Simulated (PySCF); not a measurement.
**GeHCl2OF (SMILES [OH][Ge]([F])([Cl])[Cl]) at 6 levels**

We compute a comparison of 6 runs (HF/STO-3G, HF/3-21G, HF/def2-SVP, B3LYP/6-31G*, PBE0/def2-SVP) of GeHCl2OF. 

The calculation is run with PySCF 2.14.0.

1 further run of the same task is left out (set aside as unsound or not needed).

## (1) The structure to begin with

The species is GeHCl2OF (6 atoms), meant as a singlet with charge 0. As SMILES, `[OH][Ge]([F])([Cl])[Cl]`. Geometry: relaxed at PBE0-D4/def2-TZVP. This is one conformer, not always the lowest.

Bond lengths: O1–Ge2 1.741 Å, Ge2–F3 1.716 Å, Ge2–Cl4 2.116 Å, Ge2–Cl5 2.100 Å, O1–H6 0.962 Å. Angles: O1–Ge2–F3 109.6°, O1–Ge2–Cl4 112.3°, O1–Ge2–Cl5 108.0°, F3–Ge2–Cl4 106.2°, F3–Ge2–Cl5 108.4°, Cl4–Ge2–Cl5 112.3°, Ge2–O1–H6 113.0°.

## (2) Energy and gradient at HF/STO-3G (run 1)

The input, mol.xyz:

```xyz
6

O     -0.615400     0.491600     1.191400
Ge     0.197500     0.033600    -0.278000
F      1.721400    -0.658400     0.099100
Cl    -0.869000    -1.440300    -1.358000
Cl     0.521500     1.773100    -1.408100
H     -0.913900    -0.263600     1.707500
```

The input, job.py:

```python
# [OH][Ge]([F])([Cl])[Cl]
from pyscf import gto

mol = gto.M(
    atom='mol.xyz',
    basis='sto-3g',
    verbose=3,
    charge=0,
    max_memory=1860,
)

calc0 = mol.RHF()
calc0.conv_tol = 1e-10
calc0.kernel()
if not calc0.converged:
    calc0 = calc0.newton().run(calc0.mo_coeff, calc0.mo_occ)

e_tot = calc0.e_tot
print('Final energy', e_tot)
grad = calc0.nuc_grad_method().kernel()
calc0.analyze()
```

Command:

```bash
$ OMP_NUM_THREADS=1 python job.py
```

The program printed:

```text
converged SCF energy = -3133.5212410471
Final energy -3133.5212410470963
--------------- RHF gradients ---------------
         x                y                z
0 O    -0.0185845786    -0.0206191934     0.0356815676
1 Ge    -0.0192481682     0.0140210145    -0.0440652633
2 F     0.0258898752    -0.0124676816     0.0069253708
3 Cl     0.0054618911     0.0043878575     0.0053156077
4 Cl    -0.0000625499    -0.0092660377     0.0065855117
5 H     0.0065435305     0.0239440408    -0.0104427945
----------------------------------------------
**** MO energy ****
MO #1   energy= -400.726773896555  occ= 2
MO #2   energy= -103.688397807023  occ= 2
MO #3   energy= -103.680221983947  occ= 2
MO #4   energy= -50.5664438809469  occ= 2
MO #5   energy= -45.6306730930967  occ= 2
MO #6   energy= -45.6305327321037  occ= 2
MO #7   energy= -45.6300274202794  occ= 2
MO #8   energy= -25.9027201144946  occ= 2
MO #9   energy= -20.2621865530119  occ= 2
MO #10  energy= -10.3781592451227  occ= 2
MO #11  energy= -10.3714534357472  occ= 2
MO #12  energy= -7.82199450141919  occ= 2
MO #13  energy= -7.8163057855828   occ= 2
MO #14  energy= -7.81622306772197  occ= 2
MO #15  energy= -7.81513650102432  occ= 2
MO #16  energy= -7.80967491447694  occ= 2
MO #17  energy= -7.80958752943651  occ= 2
MO #18  energy= -6.65298607868836  occ= 2
MO #19  energy= -4.69652153817098  occ= 2
MO #20  energy= -4.69447861921166  occ= 2
MO #21  energy= -4.69266318641953  occ= 2
MO #22  energy= -1.48654693315129  occ= 2
MO #23  energy= -1.30380079715784  occ= 2
MO #24  energy= -1.05803196955596  occ= 2
MO #25  energy= -1.03426659712939  occ= 2
MO #26  energy= -0.834269944497918 occ= 2
MO #27  energy= -0.833706612455165 occ= 2
MO #28  energy= -0.831725321809768 occ= 2
MO #29  energy= -0.831173437584691 occ= 2
MO #30  energy= -0.829225474866926 occ= 2
MO #31  energy= -0.675270398002632 occ= 2
MO #32  energy= -0.593972217582054 occ= 2
MO #33  energy= -0.540374158092168 occ= 2
MO #34  energy= -0.536243267997055 occ= 2
MO #35  energy= -0.496574578334791 occ= 2
MO #36  energy= -0.457852457704156 occ= 2
MO #37  energy= -0.444241848953968 occ= 2
MO #38  energy= -0.428292478183577 occ= 2
MO #39  energy= -0.423760953454236 occ= 2
MO #40  energy= -0.414292583808384 occ= 2
MO #41  energy= -0.412018777616534 occ= 2
MO #42  energy= -0.404116425544498 occ= 2
MO #43  energy= 0.239480253693618  occ= 0
MO #44  energy= 0.353849421824272  occ= 0
MO #45  energy= 0.40109710821696   occ= 0
MO #46  energy= 0.418362376956604  occ= 0
MO #47  energy= 0.665228468352872  occ= 0
 ** Mulliken atomic charges  **
charge of    0O =     -0.33662
charge of    1Ge =      0.97445
charge of    2F =     -0.23093
charge of    3Cl =     -0.28999
charge of    4Cl =     -0.26654
charge of    5H =      0.14964
Dipole moment(X, Y, Z, Debye): -0.09545, -1.05975,  2.24388
```

Wall time 3.6 s (1 thread of Intel Xeon at 2.70GHz, shared host); peak memory 0.12 GiB.

## (3) Energy and gradient at HF/3-21G (run 2)

The input, job.py:

```python
import pyscf.grad
from pyscf import gto, scf

mol = gto.M(
    atom='''
O     -0.615400     0.491600     1.191400
Ge     0.197500     0.033600    -0.278000
F      1.721400    -0.658400     0.099100
Cl    -0.869000    -1.440300    -1.358000
Cl     0.521500     1.773100    -1.408100
H     -0.913900    -0.263600     1.707500
''',
    verbose=4,
    charge=0,
    basis='3-21g',
    max_memory=1860,
)

hf = scf.RHF(mol)
hf.conv_tol = 1e-10
hf.kernel()
if not hf.converged:
    hf = hf.newton().run(hf.mo_coeff, hf.mo_occ)

etot = hf.e_tot
print(f'total energy: {etot:.8f} hartree')
grad = hf.Gradients().kernel()
hf.analyze()
```

Command:

```bash
$ OMP_NUM_THREADS=1 python job.py
```

The program printed:

```text
PySCF version 2.14.0

[... 78 lines left out ...]
Nuclear Repulsion Energy =             613.297891687476408
[... 10 lines left out ...]
MO #5   energy= -46.1336396813957  occ= 2
[... 8 lines left out ...]
MO #14  energy= -8.00235216555599  occ= 2
[... 8 lines left out ...]
MO #23  energy= -1.74181291508268  occ= 2
[... 8 lines left out ...]
MO #32  energy= -0.711953512605252 occ= 2
[... 8 lines left out ...]
MO #41  energy= -0.50670714517677  occ= 2
[... 8 lines left out ...]
MO #50  energy= 0.463761132597735  occ= 0
[... 8 lines left out ...]
MO #59  energy= 0.992142617803285  occ= 0
[... 8 lines left out ...]
MO #68  energy= 3.74651614421241   occ= 0
[... 77 lines left out ...]
Dipole moment(X, Y, Z, Debye): -1.14812, -1.29105,  1.73781
```

It took 5.7 s on 1 thread of Intel Xeon at 2.70GHz, shared host; peak memory 0.14 GiB.

Run 3 isn't shown in full; the table further down has it.

## (4) Energy and forces at B3LYP/6-31G(d) (spherical functions) (run 4)

The input, job.py:

```python
# [OH][Ge]([F])([Cl])[Cl]
from pyscf import gto, dft

mol = gto.M(
    atom='''
O   -0.615400   0.491600   1.191400
Ge   0.197500   0.033600  -0.278000
F    1.721400  -0.658400   0.099100
Cl  -0.869000  -1.440300  -1.358000
Cl   0.521500   1.773100  -1.408100
H   -0.913900  -0.263600   1.707500
''',
    basis='6-31g*',
    spin=0,
    charge=0,
    verbose=4,
    max_memory=1860,
)

mf = dft.RKS(mol)
mf.xc = 'b3lyp'
mf.conv_tol = 1e-10
mf.grids.level = 5
mf.kernel()
if not mf.converged:
    mf = mf.newton().run(mf.mo_coeff, mf.mo_occ)

energy = mf.e_tot
print('E = %.10f Eh' % energy)
grad = mf.nuc_grad_method().kernel()
dip = mf.dip_moment()
pop, q = mf.mulliken_pop()
```

Command:

```bash
$ OMP_NUM_THREADS=1 python job.py
```

The program printed:

```text
PySCF version 2.14.0

[... 76 lines left out ...]
converged SCF energy = -3172.94652730866
[... 14 lines left out ...]
Dipole moment(X, Y, Z, Debye): -1.16837, -0.81678,  0.97479
[... 105 lines left out ...]
charge of    5H =      0.44671
```

Wall time 57 s (1 thread of Intel Xeon at 2.70GHz, shared host); peak memory 0.97 GiB.

Run 5 isn't shown in full; the table further down has it.

## (5) Energy and gradient at B3LYP/6-31G(d) (Cartesian functions) (run 6)

The input, geometry.xyz:

```xyz
6
Cl2FGeHO
O     -0.615400     0.491600     1.191400
Ge     0.197500     0.033600    -0.278000
F      1.721400    -0.658400     0.099100
Cl    -0.869000    -1.440300    -1.358000
Cl     0.521500     1.773100    -1.408100
H     -0.913900    -0.263600     1.707500
```

The input, calc.py:

```python
from pyscf import gto, dft

molecule = gto.M(
    atom='geometry.xyz',
    spin=0,
    verbose=3,
    basis='6-31g*',
    max_memory=1860,
    charge=0,
    cart=True,
)

mf = dft.RKS(molecule)
mf.xc = 'b3lyp'
mf.conv_tol = 1e-10
mf.grids.level = 5
mf.kernel()
if not mf.converged:
    mf = mf.newton().run(mf.mo_coeff, mf.mo_occ)

e_tot = mf.e_tot
print('E = %.10f Eh' % e_tot)
grad = mf.nuc_grad_method().kernel()
dip = mf.dip_moment()
pop, q = mf.mulliken_pop()
```

Command:

```bash
$ OMP_NUM_THREADS=1 python calc.py
```

The program printed:

```text
converged SCF energy = -3172.96221956641
[... 10 lines left out ...]
Dipole moment(X, Y, Z, Debye): -1.15990, -0.82443,  0.97635
[... 112 lines left out ...]
charge of    5H =      0.44123
```

Wall time 53 s (1 thread of Intel Xeon at 2.70GHz, shared host); peak memory 1 GiB.

## (6) Overview of the runs

| run | level | integration grid | Cartesian functions | energy (Eh) | dipole moment (D) | HOMO energy (eV) | LUMO energy (eV) | wall time |
| --- | --- | --- | --- | --- | --- | --- | --- | --- |
| 1 | HF/STO-3G | – | no | -3133.521241 | 2.48 | -11.00 | 6.52 | 3.6 s |
| 2 | HF/3-21G | – | no | -3154.049116 | 2.45 | -13.54 | 2.05 | 5.7 s |
| 3 | HF/def2-SVP | – | no | -3168.709633 | 1.82 | -13.17 | 2.96 | 13 s |
| 4 | B3LYP/6-31G* (spherical functions) | 5 | no | -3172.946527 | 1.73 | -9.38 | -1.80 | 57 s |
| 5 | PBE0/def2-SVP | 5 | no | -3171.796422 | 1.71 | -9.64 | -1.21 | 48 s |
| 6 | B3LYP/6-31G* (Cartesian functions) | 5 | yes | -3172.962220 | 1.73 | -9.38 | -1.80 | 53 s |

## (7) Summary of results

```
                       quantity           value
            run 6: total energy  -3172.96222 Eh
           run 6: dipole moment          1.73 D
             run 6: HOMO energy        -9.38 eV
             run 6: LUMO energy        -1.80 eV
           run 6: HOMO–LUMO gap         7.58 eV
run 6: largest force on an atom      0.660 eV/Å
```

The dipole moment (its size) runs from 1.71 D (PBE0/def2-SVP) to 2.48 D (HF/STO-3G). The two ends differ in method and basis. The HOMO–LUMO gap runs from 7.58 eV (B3LYP/6-31G*) to 17.51 eV (HF/STO-3G). Totals of different functionals can't be ranked against each other. In run 1 the basis is minimal, so the values are rough. All runs together took 3 min, the longest 57 s.
